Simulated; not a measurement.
# YSb: response at fixed volumes, part 3 of 4

Aim: for YSb, find the volume at zero pressure and compute its response at set volumes.

DFT PBE+D3(BJ), scalar-relativistic, plane waves, PAW. The steps go on from the part before. The cell was made up by rule, so the compound may not exist in this form.

## (8) Single point at 0.950 V0

input.yaml reads:

```yaml
crystal:
  lattice:
    - [0.0, 3.0122, 3.0122]
    - [3.0122, 0.0, 3.0122]
    - [3.0122, 3.0122, 0.0]
  atoms:
    - { symbol: "Y", position: [0.0, 0.0, 0.0] }
    - { symbol: Sb, position: [0.5, 0.5, 0.5] }
basis:
  ecutwfc: 420
kpoints:
  mp_grid: { grid: [12, 12, 12] }
hamiltonian:
  xc: pbe
  dispersion: d3bj
scf:
  occupations: { method: fermi_dirac, width: 0.15 }
output:
  forces: true
  stress: true
  eigenvalues: true
```

Started as:

```sh
> dft run input.yaml --threads 1 --pin off --max-ram 2560MiB --backend cpu --events-out ev --progress --plain --runs-dir out
```

Standard output, shortened:

```text
Warning: RAYON_NUM_THREADS=1 ignored (pool sized by the plan → 1); use --threads N
band count auto-derived: 18 (N_el = 26.0; filled up to band 13; 17 by the electrons, moments and atoms)
[...]
Pseudopotentials: kind: paw
Pseudopotential: Y, paw, valence charge 11, recommended cutoff 420 eV (normal), Y.paw
Pseudopotential: Sb, paw, valence charge 15, recommended cutoff 420 eV (normal), Sb.paw
Functional definition: PBE
[...]
Crystal: 2 atoms, lattice volume = 54.661 Å³
[...]
  atom   2  Sb     0.00000000    -0.00000000     0.00000000
[...]
--- Stress (GPa, compression-positive) ---
        3.537152      -0.000000      -0.000000
        0.000000       3.537152       0.000000
        0.000000      -0.000000       3.537152
  P = ⅓ Tr σ = 3.5372 GPa (35.372 kbar)
--- Band table (eV; the first three rows and the last of 72) ---
  k-point 0: bands = ["-31.4698", "-16.9559", "-16.9559", "-16.9155", "-16.9155", "-16.9155", "-11.4658", "-11.4658", "-11.4658", "0.9377", "11.9767", "11.9767", "11.9767", "12.1920", "12.1920", "12.1920", "12.8990", "12.8990"]
[...]
```

Run time: 7.9 s. Hardware: 1 thread of Intel Xeon at 2.50GHz (Skylake/Cascade Lake), shared host; peak memory 0.39 GiB.

## (9) Phonons at Γ at 0.950 V0

input.yaml, as its differences from that of step 8:

```diff
@@ -18,4 +18,5 @@
 output:
-  forces: true
-  stress: true
   eigenvalues: true
+phonons:
+  method: dfpt
+  eigenvectors: true
```

Started as:

```sh
> dft run input.yaml --threads 1 --pin off --max-ram 2560MiB --backend cpu --events-out ev --progress --plain --runs-dir out
```

Standard output:

```text
Warning: RAYON_NUM_THREADS=1 ignored (pool sized by the plan → 1); use --threads N
band count auto-derived: 18 (N_el = 26.0; filled up to band 13; 17 by the electrons, moments and atoms)
Engine: dft, x86_64-unknown-linux-gnu
Pseudopotentials: kind: paw
Pseudopotential: Y, paw, valence charge 11, recommended cutoff 420 eV (normal), Y.paw
Pseudopotential: Sb, paw, valence charge 15, recommended cutoff 420 eV (normal), Sb.paw
Functional definition: PBE
  parameter kappa = 0.804
  parameter beta = 0.06672455060314922
  exchange = pbe_x(kappa = kappa, mu = beta*pi^2/3)
  correlation = pbe_c(beta = beta)
Crystal: 2 atoms, lattice volume = 54.661 Å³
Basis set: ecut = 420 eV, 1067 PW (Γ), exchange–correlation on 60×60×60 points (8 copies of the dense FFT grid, shifted against one another)
Bands: 18, of which v1, the nominal top of the filled ones, is band 13 counted from 1 (12 counted from 0)
Symmetry: 48 space group operations
k-points: 163 of 1728 (irreducible under 8 space group operations, time reversal used)
Non-local potential: Y, projectors of the file, l = 0: 3, l = 1: 2, l = 2: 2, l = 3: 1
Non-local potential: Sb, projectors of the file, l = 0: 2, l = 1: 2, l = 2: 2, l = 3: 2
PAW form: soft (Blöchl's): semilocal exchange-correlation on the pseudo side does not see the compensation charge
PAW one-centre angular grid: Y, 590 points (default); XC on 64 Gauss nodes
PAW one-centre angular grid: Sb, 590 points (default); XC on 64 Gauss nodes
Initial density: superposition of atomic densities (neutral atoms: chi_scale 0, normalization atom), corrected by the library's trained network
Initial wavefunctions: pseudopotential atomic-orbital guess
Functional: x = pbe(κ = 0.804, μ = 0.2195149727645171), c = pbe(β = 0.06672455060314922)
SCF iter   1: F=—  HF=-10336.367635 eV  |F-HF|=—  |Δ(HF+E_count)|=         —  Δρ=9.47e-4  dr2=5.43e-4  ethr=1.77e-3  ⟨swp⟩=5.8  Hψ=14493  notcnv=0
preconditioner: auto → Kerker (q_TF=auto, 2.410 Å⁻¹)  [metal: Δε(μ)=0.108 eV  Ē_g=7.148 eV  σ=0.150 eV  W_gap=0.18  n_scr=14 (ndim 8)  ℏωp=14.2 eV  f_vac=0.000  D(μ)=0.33/eV (n_scr^D=0)]
SCF iter   2: F=—  HF=-10336.366540 eV  |F-HF|=—  |Δ(HF+E_count)|=   1.09e-3  Δρ=5.05e-4  dr2=1.60e-4  ethr=2.09e-6  ⟨swp⟩=2.2  Hψ=6399  notcnv=0
SCF iter   3: F=—  HF=-10336.366561 eV  |F-HF|=—  |Δ(HF+E_count)|=   2.01e-5  Δρ=2.79e-4  dr2=5.64e-5  ethr=6.14e-7  ⟨swp⟩=2.2  Hψ=4908  notcnv=0
SCF iter   4: F=—  HF=-10336.366569 eV  |F-HF|=—  |Δ(HF+E_count)|=   8.47e-6  Δρ=7.71e-5  dr2=2.97e-6  ethr=2.17e-7  ⟨swp⟩=2.6  Hψ=4829  notcnv=0
SCF iter   5: F=—  HF=-10336.366568 eV  |F-HF|=—  |Δ(HF+E_count)|=   9.19e-7  Δρ=1.45e-5  dr2=1.17e-7  ethr=1.14e-8  ⟨swp⟩=2.0  Hψ=4469  notcnv=0
SCF iter   6: F=—  HF=-10336.366568 eV  |F-HF|=—  |Δ(HF+E_count)|=   8.59e-8  Δρ=3.87e-6  dr2=6.33e-9  ethr=4.50e-10  ⟨swp⟩=2.0  Hψ=3612  notcnv=0
SCF iter   7: F=—  HF=-10336.366568 eV  |F-HF|=—  |Δ(HF+E_count)|=   6.51e-9  Δρ=9.62e-7  dr2=3.52e-10  ethr=2.43e-11  ⟨swp⟩=2.0  Hψ=3493  notcnv=0
SCF iter   8: F=-10336.366568 eV  HF=-10336.366568 eV  |F-HF|=1.82e-12  |Δ(HF+E_count)|=  2.47e-10  Δρ=2.05e-7  dr2=8.81e-12  ethr=1.00e-12  ⟨swp⟩=4.3  Hψ=13654  notcnv=0
SCF 1 converged in 8 iterations: F = -10336.366568 eV  dr2 = 8.81e-12
DFPT response loops at Γ: preconditioner auto → Kerker (q_TF=auto, 2.410 Å⁻¹) (partly filled bands, converged f_vac=0.000); β = 1.00, the filter's whole step (`scf.mixing.beta` (0.50) is not read by the response loops under this deck's `scf.mixing.preconditioner`; to damp them name `kerker` or `kerker_dos`, under which they read `scf.mixing.beta`, and type it under 1.00, their step now; both keys bind the ground state too); Broyden in place of MSR1
SCF converged after 8 iterations
Free energy (F): -10336.366568 eV
Harris-Foulkes:  -10336.366568 eV  (|F-HF|=1.82e-12)
Internal energy: -10336.340660 eV  (E = F + TS)
E sigma→0 (E₀):  -10336.353614 eV
Entropy (-TS):   -0.025909 eV (-12.954 meV/atom)
Fermi energy:    11.096831 eV
--- Per-component energies (eV) ---
  E_band       = -243.105468
  E_kinetic    = 516.652386
  E_local      = -2122.713427  (includes V_loc(G=0)·N_el)
  E_nonlocal   = 413.371218
  E_hartree    = 899.610911
  E_xc         = -314.089241
  E_vxc        = -298.563886  (∫ρ·V_xc dr)
  E_paw        = -7402.591301  (= ΣΔE_a)
  E_vpaw       = -551.073691  (= ΣTr[D̂ρ^β])
  E_aug_tail   = 0.000001  (compensation charges beyond the density's cutoff)
  E_ewald      = -2325.653806
  E_disp       = -0.927401  (pairwise vdW)
  E_smearing   = -0.025909  (= −TS)
  E_closure    = -0.000000  (closes the sum)
  Σ components = -10336.366568   (vs F -10336.366568, Δ=0.00e0)
--- Band table (eV; the first three rows and the last of 163) ---
  k-point 0: bands = ["-31.4698", "-16.9560", "-16.9560", "-16.9155", "-16.9155", "-16.9155", "-11.4658", "-11.4658", "-11.4658", "0.9377", "11.9767", "11.9767", "11.9767", "12.1920", "12.1920", "12.1920", "12.8990", "12.8990"]
  k-point 1: bands = ["-31.4693", "-16.9567", "-16.9567", "-16.9155", "-16.9152", "-16.9152", "-11.4758", "-11.4648", "-11.4648", "1.0210", "11.0651", "11.3494", "11.3494", "12.3657", "12.3657", "12.6508", "13.5624", "13.5624"]
  k-point 2: bands = ["-31.4678", "-16.9586", "-16.9586", "-16.9153", "-16.9145", "-16.9145", "-11.5029", "-11.4622", "-11.4622", "1.2618", "9.8681", "10.6059", "10.6059", "12.6249", "12.6249", "12.8719", "14.6607", "14.6607"]
  k-point 162: bands = ["-31.4601", "-16.9611", "-16.9519", "-16.9131", "-16.9131", "-16.9075", "-11.5470", "-11.5470", "-11.5012", "2.4789", "8.5719", "8.5719", "8.7589", "13.5791", "13.5791", "14.1802", "14.9687", "15.5362"]
--- Phonons (Γ-DFPT): 2 representative perturbations + reference, on 163 of 1728 k-points (Σ response iterations 6) ---
  k mesh reduced under 8 symmetry operations, with k and −k counted as one. Each operation leaves every solved perturbation unchanged. A smaller set is not used because it would not reduce the number of displacements times k-points to solve
  ASR residual: 7.714e-5 → 0.000e0 eV/Å²; symmetrization residual: 2.621e-5 eV/Å²
  pairwise dispersion correction: d3bj (s6 = 1.0, s8 = 0.7875, a1 = 0.4289, a2_bohr = 4.4407), with the weights of each atom's references fixed at the reference crystal's, and the forces and stress that the weights' published response gives there kept as a pressure on the atom's counted neighbours (hamiltonian.dispersion)
  ASR residual per site (eV/Å²): 7.21e-5 7.71e-5
  Γ frequencies (cm⁻¹): 0.00 0.00 0.00 187.54 187.54 187.54
  non-analytic LO–TO correction: not included (Born effective charges unavailable; polar crystals: no LO–TO splitting at Γ)
```

Wall time 95 s (1 thread of Intel Xeon at 2.50GHz (Skylake/Cascade Lake), shared host); peak memory 0.77 GiB.

Optical levels at the zone centre, without the three acoustic modes (i: imaginary):

```
cm⁻¹   THz  modes
 188  5.62      3
```

Displacements in the lowest optical mode (188 cm⁻¹), eigenvector over the root of the mass, scaled so that the longest move is 1. It is one member of a degenerate level, so its direction within the level is arbitrary.

```
atom      x     y     z
  Y1   1.00  0.00  0.00
 Sb2  -0.73  0.00  0.00
```

(Continued in part 4 of 4.)
